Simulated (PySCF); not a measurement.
# C6H4ClF3: a tour of settings

Which settings matter for C6H4ClF3 (`C#C/C(CF)=C(/F)[C@H](F)Cl`), and how do bad ones show?

Programs: PySCF 2.14.0, with density-fitted response routines of our own. Each step states its level of theory. These are calculated values for one molecule, in the gas phase or a continuum, unless marked as measured. Atoms count from 0, in the outputs and in this text.

## (1) The molecule as given

14 atoms, charge 0, multiplicity 1; geometry from: GFN2-xTB.

Bonds of the start (Å): C0–C1 1.20, C1–C2 1.42, C2–C3 1.50, C3–F4 1.36, C2–C5 1.34, C5–F6 1.34, C5–C7 1.50, C7–F8 1.36, C7–Cl9 1.79, C0–H10 1.05, C3–H11 1.10, C3–H12 1.10, C7–H13 1.10.

## (2) TDDFT and polarisability: X3LYP/def2-SVPD

Job settings and geometry (Å):

```
{"job": {"kind": "uv", "xc": "X3LYP", "basis": "def2-SVPD", "nstates": 6, "ntriplets": 0, "tda": true, "grid": 3}, "charge": 0, "multiplicity": 1}
C      0.504627     2.295756     0.777489
C      0.487292     1.157474     0.397629
C      0.505678    -0.190910    -0.031273
C      1.873780    -0.817816    -0.043440
F      1.861303    -2.143213    -0.356042
C     -0.639778    -0.790158    -0.378524
F     -0.695071    -2.072131    -0.773218
C     -1.990649    -0.141823    -0.359947
F     -1.996552     1.034184    -1.040372
Cl    -2.497746     0.204187     1.326272
H      0.494811     3.292304     1.105056
H      2.506509    -0.312399    -0.785368
H      2.330709    -0.719574     0.949971
H     -2.745591    -0.796352    -0.810399
```

Level: TDA X3LYP/def2-SVPD, vertical, gas phase, core orbitals frozen in the response.

Started as:

```console
$ OMP_NUM_THREADS=1 python probes_run.py task.json out
```

The driver reads the jobs from task.json and runs them one after another.

Log:

```text
coarse grid: 13880 points
cycle   1  E = -989.6651656107  dE =  1.470e+00  |g| = 8.167e-01  |ddm| = 1.496e+01
cycle   2  E = -989.4294393550  dE =  2.357e-01  |g| = 1.374e+00  |ddm| = 4.149e+00
cycle   3  E = -989.7888185187  dE = -3.594e-01  |g| = 1.715e-01  |ddm| = 2.429e+00
cycle   4  E = -989.7935011114  dE = -4.683e-03  |g| = 1.147e-01  |ddm| = 4.375e-01
cycle   5  E = -989.7966207880  dE = -3.120e-03  |g| = 2.686e-02  |ddm| = 1.944e-01
cycle   6  E = -989.7967665788  dE = -1.458e-04  |g| = 1.114e-02  |ddm| = 7.558e-02
cycle   7  E = -989.7967924801  dE = -2.590e-05  |g| = 3.041e-03  |ddm| = 2.073e-02
cycle   8  E = -989.7967948763  dE = -2.396e-06  |g| = 5.336e-04  |ddm| = 7.827e-03
final grid: 185608 points
cycle   9  E = -989.9228664000  dE = -4.397e-05  |g| = 6.828e-03  |ddm| = 1.871e-01
cycle  10  E = -989.9228548628  dE =  1.154e-05  |g| = 1.066e-02  |ddm| = 2.495e-02
cycle  11  E = -989.9228750997  dE = -2.024e-05  |g| = 1.096e-03  |ddm| = 1.292e-02
cycle  12  E = -989.9228753185  dE = -2.188e-07  |g| = 4.768e-04  |ddm| = 2.804e-03
cycle  13  E = -989.9228753685  dE = -4.993e-08  |g| = 1.606e-04  |ddm| = 9.247e-04
cycle  14  E = -989.9228753746  dE = -6.149e-09  |g| = 4.292e-05  |ddm| = 3.271e-04
cycle  15  E = -989.9228753750  dE = -3.718e-10  |g| = 1.964e-05  |ddm| = 1.070e-04
converged SCF energy = -989.9228753750

Static polarisability (au): isotropic 88.573, principal 66.612 92.894 106.213

Singlet excitations
state   eV       nm        f      main configurations
  1   5.0506    245.5   0.00124   H-1->L 0.96
  2   5.2732    235.1   0.25861   H->L 0.82
  3   5.8695    211.2   0.00171   H->L+1 0.62, H->L+2 0.22, H-2->L 0.08
  4   5.9979    206.7   0.01535   H-2->L 0.81
  5   6.3285    195.9   0.00798   H-3->L 0.94
  6   6.3968    193.8   0.01189   H->L+2 0.53, H->L+1 0.25, H-4->L 0.09
```

It took 45 s on 1 thread of Arm Neoverse V2, shared host; peak memory 1 GiB.

Frontier orbitals and where they lie:

| orbital | eV | atoms |
| --- | --- | --- |
| HOMO−3 | -9.31 | Cl9 78 %, C7 7 %, F8 6 % |
| HOMO−2 | -8.98 | Cl9 48 %, C1 16 %, C0 13 % |
| HOMO−1 | -8.30 | C0 32 %, C1 31 %, Cl9 17 % |
| HOMO | -7.31 | C0 21 %, C5 21 %, C2 18 % |
| LUMO | -1.89 | C5 23 %, C2 17 %, C0 12 % |
| LUMO+1 | -0.05 | Cl9 20 %, C0 16 %, C1 12 % |
| LUMO+2 | 0.18 | C0 17 %, C1 15 %, C3 13 % |

With each of the 6 states as a Gaussian band of 0.4 eV half-width at 1/e, the curve within the window shown has maxima at 235 nm (ε 11,000) L/(mol cm). Beyond the last state computed it falls off for lack of states. The curve at chosen wavelengths:

(nm, ε (L/mol/cm)): (185, 443), (189, 739), (192, 946), (196, 1141), (200, 1237), (204, 1310), (207, 1446), (211, 1919), (215, 2928), (218, 4092), (222, 6061), (226, 8128), (230, 9756), (233, 10418), (237, 10402), (241, 9453), (245, 7887), (248, 6541), (252, 4790), (256, 3288), (259, 2385), (263, 1484), (267, 880), (271, 500), (274, 319), (278, 169)

Further results of this job:

| property | computed |
| --- | --- |
| dipole moment (D) | 1.64 |
| polarisability (Å³) | 13.13 |
| HOMO–LUMO gap (eV) | 5.42 |
| −ε(HOMO) (eV) | 7.31 |

## (3) J couplings: LDA/pcseg-1

Settings changed since step 2:

```diff
@@ -1,2 +1,2 @@
-{"job": {"kind": "uv", "xc": "X3LYP", "basis": "def2-SVPD", "nstates": 6, "ntriplets": 0, "tda": true, "grid": 3}, "charge": 0, "multiplicity": 1}
+{"job": {"kind": "j", "xc": "LDA", "basis": "pcseg-1"}, "charge": 0, "multiplicity": 1}
 C      0.504627     2.295756     0.777489
```

Level: LDA/pcseg-1 indirect spin-spin coupling, non-relativistic, gas phase.

Log:

```text
coarse grid: 13880 points
cycle   1  E = -984.8999209701  dE =  1.346e+00  |g| = 6.960e-01  |ddm| = 4.637e+00
cycle   2  E = -984.5373435017  dE =  3.626e-01  |g| = 1.442e+00  |ddm| = 2.465e+00
cycle   3  E = -984.9695714830  dE = -4.322e-01  |g| = 3.420e-01  |ddm| = 1.805e+00
cycle   4  E = -984.9976942690  dE = -2.812e-02  |g| = 1.611e-01  |ddm| = 5.446e-01
cycle   5  E = -985.0032238266  dE = -5.530e-03  |g| = 6.263e-02  |ddm| = 1.770e-01
cycle   6  E = -985.0039709828  dE = -7.472e-04  |g| = 3.116e-02  |ddm| = 8.274e-02
cycle   7  E = -985.0041818174  dE = -2.108e-04  |g| = 7.387e-03  |ddm| = 4.085e-02
cycle   8  E = -985.0041966929  dE = -1.488e-05  |g| = 2.065e-03  |ddm| = 1.190e-02
cycle   9  E = -985.0041974045  dE = -7.116e-07  |g| = 3.319e-04  |ddm| = 2.408e-03
final grid: 135296 points
cycle  10  E = -985.0677156893  dE = -4.489e-05  |g| = 4.835e-03  |ddm| = 4.673e-02
cycle  11  E = -985.0677047569  dE =  1.093e-05  |g| = 9.230e-03  |ddm| = 1.359e-02
cycle  12  E = -985.0677199388  dE = -1.518e-05  |g| = 1.247e-03  |ddm| = 9.991e-03
cycle  13  E = -985.0677201472  dE = -2.083e-07  |g| = 7.622e-04  |ddm| = 1.886e-03
cycle  14  E = -985.0677202804  dE = -1.333e-07  |g| = 2.159e-04  |ddm| = 8.215e-04
cycle  15  E = -985.0677202907  dE = -1.033e-08  |g| = 7.576e-05  |ddm| = 2.740e-04
cycle  16  E = -985.0677202921  dE = -1.354e-09  |g| = 2.737e-05  |ddm| = 1.233e-04
cycle  17  E = -985.0677202923  dE = -1.939e-10  |g| = 1.026e-05  |ddm| = 3.959e-05
converged SCF energy = -985.0677202923

Indirect spin-spin couplings (Hz)
  i      j    bonds     total        FC       PSO       DSO        SD
  0 C    4 F    4      0.982     2.131    -0.493    -0.264    -0.392
  0 C    6 F    4      7.518     4.740    -1.539    -0.299     4.616
  0 C    8 F    5      1.492     2.215    -0.744     0.091    -0.070
  0 C   10 H    1    209.875   211.077    -1.783     0.581         -
  0 C   11 H    4     -0.550    -0.535     0.081    -0.096         -
  0 C   12 H    4     -0.506    -0.481     0.035    -0.060         -
  1 C    4 F    3      9.394    10.396    -0.968    -0.210     0.176
  1 C    6 F    3      9.498    11.249    -0.948    -0.239    -0.565
  1 C    8 F    4     -0.271    -0.166    -0.419     0.319    -0.004
  1 C   10 H    2     34.777    31.554     4.309    -1.085         -
  1 C   11 H    3      1.227     1.112    -0.057     0.172         -
  1 C   12 H    3      1.853     1.708    -0.088     0.233         -
  2 C    4 F    2     14.889    16.849    -2.770     0.133     0.678
  2 C    6 F    2      6.978    22.807   -24.432     0.020     8.583
  2 C    8 F    3      0.406     2.496    -1.211     0.127    -1.005
  2 C   10 H    3      2.278     2.484     0.175    -0.381         -
  2 C   11 H    2     -1.511    -1.573    -0.085     0.146         -
  2 C   12 H    2     -0.627    -0.668    -0.109     0.149         -
  2 C   13 H    3      2.042     2.053     0.349    -0.360         -
  3 C    4 F    1   -218.786  -261.879    25.577     0.882    16.635
  3 C    6 F    3     -2.666    -2.569    -0.071     0.028    -0.054
  3 C    8 F    4     -2.148    -1.964    -0.058    -0.128     0.002
  3 C   10 H    4     -1.395    -1.283     0.083    -0.196         -
  3 C   11 H    1    142.851   142.171    -0.453     1.133         -
  3 C   12 H    1    143.469   142.789    -0.457     1.136         -
  3 C   13 H    4      0.652     0.718     0.212    -0.278         -
  4 F    5 C    3     -1.844    -1.189    -0.892     0.140     0.096
  4 F    6 F    4     45.150    57.863   -15.001     0.975     1.313
  4 F   10 H    5     -1.089    -0.412     0.184    -0.958     0.097
  4 F   11 H    2     41.390    35.289     9.903    -0.899    -2.903
  4 F   12 H    2     41.066    34.918     9.948    -0.896    -2.904
  4 F   13 H    5      0.342     0.538     0.572    -0.768    -0.001
  5 C    6 F    1   -276.886  -267.252   -10.762     1.200    -0.072
  5 C    8 F    2     17.572    18.527    -2.176     0.280     0.942
  5 C   10 H    4     -2.171    -1.604    -0.340    -0.227         -
  5 C   11 H    3      3.913     3.961     0.116    -0.164         -
  5 C   12 H    3      4.196     4.237     0.163    -0.204         -
  5 C   13 H    2     -1.608    -1.535    -0.311     0.239         -
  6 F    7 C    2     41.055    42.045    -1.576     0.241     0.344
  6 F    8 F    3    -19.837   -10.492   -17.600    -0.820     9.075
  6 F   10 H    5     -3.015    -1.056    -0.708    -1.076    -0.175
  6 F   11 H    4      2.981     3.779     0.243    -0.874    -0.167
  6 F   12 H    4      2.220     3.217     0.251    -1.035    -0.213
  6 F   13 H    3     10.971    10.685    -0.245     1.071    -0.540
  7 C    8 F    1   -288.230  -292.238    -6.976     1.168     9.816
  7 C   11 H    4     -0.886    -0.850     0.149    -0.185         -
  7 C   12 H    4     -0.470    -0.425     0.146    -0.191         -
  7 C   13 H    1    167.509   166.683    -0.686     1.513         -
  8 F   10 H    6     -1.268    -0.975    -0.316    -0.184     0.206
  8 F   11 H    5      3.950     4.002     0.280    -0.339     0.007
  8 F   12 H    5      4.778     5.037     0.609    -0.858    -0.009
  8 F   13 H    2     36.453    36.007     3.476    -0.406    -2.624
 10 H   13 H    6     -0.490     0.026     0.768    -1.283         -
 11 H   12 H    2     -8.289    -7.991     1.549    -1.847         -
 11 H   13 H    5     -0.180     0.166     0.766    -1.112         -
 12 H   13 H    5     -0.526    -0.119     0.837    -1.244         -
```

Run time: 21 s. Hardware: 1 thread of Arm Neoverse V2, shared host; peak memory 0.67 GiB.

The basis is not made for couplings: without tight functions at the nuclei these values are rough.

Beyond four bonds or across contacts, the largest of 1 Hz or more: F8–H12 4.8 Hz, F8–H11 4.0 Hz, F6–H10 -3.0 Hz, C0–F8 1.5 Hz.

Couplings of 1 Hz or more over one to four bonds, nine at most for each number (isotopes 13C, 19F, 1H):

| pair | bonds | J (Hz) | Fermi contact (Hz) | dihedral (°) |
| --- | --- | --- | --- | --- |
| C7–F8 | 1 | -288.2 | -292.2 | – |
| C5–F6 | 1 | -276.9 | -267.3 | – |
| C3–F4 | 1 | -218.8 | -261.9 | – |
| C0–H10 | 1 | 209.9 | 211.1 | – |
| C7–H13 | 1 | 167.5 | 166.7 | – |
| C3–H12 | 1 | 143.5 | 142.8 | – |
| C3–H11 | 1 | 142.9 | 142.2 | – |
| F4–H11 | 2 | 41.4 | 35.3 | – |
| F4–H12 | 2 | 41.1 | 34.9 | – |
| F6–C7 | 2 | 41.1 | 42.0 | – |
| F8–H13 | 2 | 36.5 | 36.0 | – |
| C1–H10 | 2 | 34.8 | 31.6 | – |
| C5–F8 | 2 | 17.6 | 18.5 | – |
| C2–F4 | 2 | 14.9 | 16.8 | – |
| H11–H12 | 2 | -8.3 | -8.0 | – |
| C2–F6 | 2 | 7.0 | 22.8 | – |
| F6–F8 | 3 | -19.8 | -10.5 | -129 |
| F6–H13 | 3 | 11.0 | 10.7 | -8 |
| C1–F6 | 3 | 9.5 | 11.2 | -179 |
| C1–F4 | 3 | 9.4 | 10.4 | 175 |
| C5–H12 | 3 | 4.2 | 4.2 | -125 |
| C5–H11 | 3 | 3.9 | 4.0 | 115 |
| C3–F6 | 3 | -2.7 | -2.6 | 1 |
| C2–H10 | 3 | 2.3 | 2.5 | – |
| C2–H13 | 3 | 2.0 | 2.1 | 173 |
| F4–F6 | 4 | 45.1 | 57.9 | – |
| C0–F6 | 4 | 7.5 | 4.7 | – |
| F6–H11 | 4 | 3.0 | 3.8 | – |
| F6–H12 | 4 | 2.2 | 3.2 | – |
| C5–H10 | 4 | -2.2 | -1.6 | – |
| C3–F8 | 4 | -2.1 | -2.0 | – |
| C3–H10 | 4 | -1.4 | -1.3 | – |

The spin-dipole term was solved for some atoms only; pairs without it lack that part.

The response was solved for the nuclei of F, H alone, so couplings that need other nuclei can be missing.

Quadrupole couplings from the field gradients of the same density:

| atom | isotope | eQq/h (MHz) | η |
| --- | --- | --- | --- |
| Cl9 | 35Cl | -74.5 | 0.08 |

[end of part 1 of 2]
